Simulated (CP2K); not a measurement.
# PM6 run of GaSiH4F (SMILES [F][GaH][SiH3])

Aim: the vertical singlet–triplet gap of GaSiH4F at PM6, from 2 runs. 

Program for the calculation: CP2K 2026.2.

6 further runs of the same task are left out: 2 that didn't finish, 4 set aside as unsound or not needed.

### 1 The molecule

The species is GaSiH4F (7 atoms), meant as a singlet with charge 0. As SMILES, `[F][GaH][SiH3]`. Geometry: relaxed at PBE0-D4/def2-TZVP.

Bond lengths: F1–Ga2 1.766 Å, Ga2–Si3 2.406 Å, Ga2–H4 1.565 Å, Si3–H5 1.487 Å, Si3–H6 1.487 Å, Si3–H7 1.487 Å. Angles: F1–Ga2–Si3 112.7°, F1–Ga2–H4 112.3°, Si3–Ga2–H4 135.0°, Ga2–Si3–H5 109.4°, Ga2–Si3–H6 111.2°, Ga2–Si3–H7 109.6°, H5–Si3–H6 108.8°, H5–Si3–H7 108.9°, H6–Si3–H7 108.9°.

### 2 A single-point energy at PM6

The input, calc.inp:

```
&GLOBAL
  PROJECT calc
  RUN_TYPE ENERGY
  PRINT_LEVEL MEDIUM
&END GLOBAL

&FORCE_EVAL
  METHOD Quickstep
  &DFT
    &QS
      METHOD PM6
      EPS_DEFAULT 1.0E-10
      &SE
        &COULOMB
          CUTOFF [angstrom] 50
          RC_RANGE [angstrom] 0
        &END COULOMB
        &EXCHANGE
          CUTOFF [angstrom] 50
          RC_RANGE [angstrom] 0
        &END EXCHANGE
      &END SE
    &END QS
    &POISSON
      PERIODIC NONE
      POISSON_SOLVER ANALYTIC
    &END POISSON
    &SCF
      SCF_GUESS ATOMIC
      EPS_SCF 1.0E-07
      MAX_SCF 40
      &OT
        MINIMIZER DIIS
        PRECONDITIONER FULL_ALL
      &END OT
      &OUTER_SCF
        EPS_SCF 1.0E-07
        MAX_SCF 10
      &END OUTER_SCF
    &END SCF
    ! extra output
    &PRINT
      &MOMENTS
        PERIODIC F
        REFERENCE COM
        MAX_MOMENT 1
      &END MOMENTS
      &MO_CUBES
        NLUMO 3
        NHOMO -1
        WRITE_CUBE F
      &END MO_CUBES
      &HIRSHFELD OFF
      &END HIRSHFELD
    &END PRINT
  &END DFT
  &SUBSYS
    &CELL
      ABC 10.4 12.1 12.4
      PERIODIC NONE
    &END CELL
    &COORD
      F      0.231600    -2.152100     1.342200
      Ga     0.019100    -0.400000     1.279300
      Si    -0.029700     0.450800    -0.970800
      H     -0.096900     0.235400     2.704700
      H     -1.196100    -0.125700    -1.691600
      H     -0.144400     1.933400    -0.983000
      H      1.216400     0.058100    -1.680800
    &END COORD
    &TOPOLOGY
      &CENTER_COORDINATES
      &END CENTER_COORDINATES
    &END TOPOLOGY
  &END SUBSYS
&END FORCE_EVAL
```

Run with:

```console
$ OMP_NUM_THREADS=1 cp2k.psmp -i calc.inp -o calc.out
```

What it wrote:

```text
CP2K| version string:                                       CP2K version 2026.2
[...]
 GLOBAL| Method name                                                        CP2K
[...]
 GLOBAL| Run type                                                         ENERGY
[...]
                             - Atoms:                                          7
[...]
                             - Spherical basis functions:                     21
[...]
 Number of electrons:                                                         18
[...]
     1 OT DIIS     0.15E+00    0.0     0.36705855       -21.5656659383 -2.16E+01
[...]
     7 OT DIIS     0.15E+00    0.0     0.00000004       -24.2601252954 -1.19E-12
  *** SCF run converged in     7 steps ***
  Core-core repulsion energy [eV]:                            586.88867154301181
  Core Hamiltonian energy [eV]:                             -1065.18795976219826
  Two-electron integral energy [eV]:                         -363.70458720675686
  Electronic energy [eV]:                                   -1247.04025336557675
  Total energy [eV]:                                         -660.15158182256482
  Atomic reference energy [eV]:                               656.15312196314005
  Heat of formation [kcal/mol]:                               -92.20668214771182
[...]
 SE_DIPOLE| Moment [Debye]          0.36048002      -3.18958813       1.05512847
 SE_DIPOLE| Derivative [a.u.]       0.00000000       0.00000000       0.00000000
 *** WARNING in qs_scf_post_se.F:140 :: Printing of MO cube files not ***
 *** implemented for Semi-Empirical method.                           ***
 ENERGY| Total FORCE_EVAL ( QS ) energy [hartree]            -24.260125295447196
[...]
```

It took 2.6 s on 1 thread of Intel Xeon at 2.50GHz (Skylake/Cascade Lake), shared host; peak memory 0.19 GiB.

### 3 The triplet

The input, run.inp:

```
&FORCE_EVAL
 METHOD Quickstep
 &DFT
  CHARGE 0
  MULTIPLICITY 3
  SPIN_POLARIZED T
  &QS
   METHOD PM6
   EPS_DEFAULT 1.0E-10
   &SE
    &COULOMB
     CUTOFF [angstrom] 50
     RC_RANGE [angstrom] 0
    &END COULOMB
    &EXCHANGE
     CUTOFF [angstrom] 50
     RC_RANGE [angstrom] 0
    &END EXCHANGE
   &END SE
  &END QS
  &POISSON
   PERIODIC NONE
   POISSON_SOLVER ANALYTIC
  &END POISSON
  &SCF
   SCF_GUESS ATOMIC
   EPS_SCF 1.0E-07
   MAX_SCF 40
   &OT ON
    MINIMIZER DIIS
    PRECONDITIONER FULL_ALL
   &END OT
   &OUTER_SCF
    EPS_SCF 1.0E-07
    MAX_SCF 10
   &END OUTER_SCF
  &END SCF
  &PRINT
   &MOMENTS
    PERIODIC F
    REFERENCE COM
    MAX_MOMENT 1
   &END MOMENTS
   &MO_CUBES
    NLUMO 3
    NHOMO -1
    WRITE_CUBE F
   &END MO_CUBES
   &HIRSHFELD OFF
   &END HIRSHFELD
  &END PRINT
 &END DFT
 &SUBSYS
  &CELL
   ABC [angstrom] 10.4 12.1 12.4
   PERIODIC NONE
  &END CELL
  &COORD
   F      0.231600    -2.152100     1.342200
   Ga     0.019100    -0.400000     1.279300
   Si    -0.029700     0.450800    -0.970800
   H     -0.096900     0.235400     2.704700
   H     -1.196100    -0.125700    -1.691600
   H     -0.144400     1.933400    -0.983000
   H      1.216400     0.058100    -1.680800
  &END COORD
  &TOPOLOGY
   &CENTER_COORDINATES
   &END CENTER_COORDINATES
  &END TOPOLOGY
 &END SUBSYS
&END FORCE_EVAL

&GLOBAL
 PROJECT_NAME run
 RUN_TYPE ENERGY
 PRINT_LEVEL MEDIUM
&END GLOBAL
```

Run with:

```console
$ OMP_NUM_THREADS=1 cp2k.psmp -i run.inp > run.out 2>&1
```

What it wrote:

```text
CP2K| version string:                                       CP2K version 2026.2
[...]
 GLOBAL| Method name                                                        CP2K
[...]
 GLOBAL| Run type                                                         ENERGY
[...]
                             - Atoms:                                          7
[...]
                             - Spherical basis functions:                     21
[...]
 Number of electrons:                                                         10
[...]
     1 OT DIIS     0.15E+00    0.1     0.16918018       -21.5203851039 -2.15E+01
[...]
    16 OT DIIS     0.15E+00    0.0     0.00000009       -24.1281800974 -1.33E-12
  *** SCF run converged in    16 steps ***
  Core-core repulsion energy [eV]:                            586.88867154301181
  Core Hamiltonian energy [eV]:                             -1056.28641898810338
  Two-electron integral energy [eV]:                         -374.32684589226619
  Electronic energy [eV]:                                   -1243.44984193423647
  Total energy [eV]:                                         -656.56117039122466
  Atomic reference energy [eV]:                               656.15312196314005
  Heat of formation [kcal/mol]:                                -9.40982103911424
[...]
 SE_DIPOLE| Moment [Debye]          0.36761903      -3.52045889       2.56761157
 SE_DIPOLE| Derivative [a.u.]       0.00000000       0.00000000       0.00000000
 *** WARNING in qs_scf_post_se.F:140 :: Printing of MO cube files not ***
 *** implemented for Semi-Empirical method.                           ***
 ENERGY| Total FORCE_EVAL ( QS ) energy [hartree]            -24.128180097427613
[...]
```

It took 4.2 s on 1 thread of Intel Xeon at 2.50GHz (Skylake/Cascade Lake), shared host; peak memory 0.18 GiB.

### 4 Results

At PM6:

```
                                        quantity           value
                           singlet: total energy    -24.26013 Eh
                          singlet: dipole moment          3.38 D
                      singlet: heat of formation  -92.2 kcal/mol
                           triplet: total energy    -24.12818 Eh
                          triplet: dipole moment          4.37 D
                      triplet: heat of formation   -9.4 kcal/mol
vertical energy of the triplet above the singlet        3.590 eV
```

What this shows: At this shape the triplet lies 3.59 eV (346 kJ/mol) above the singlet.
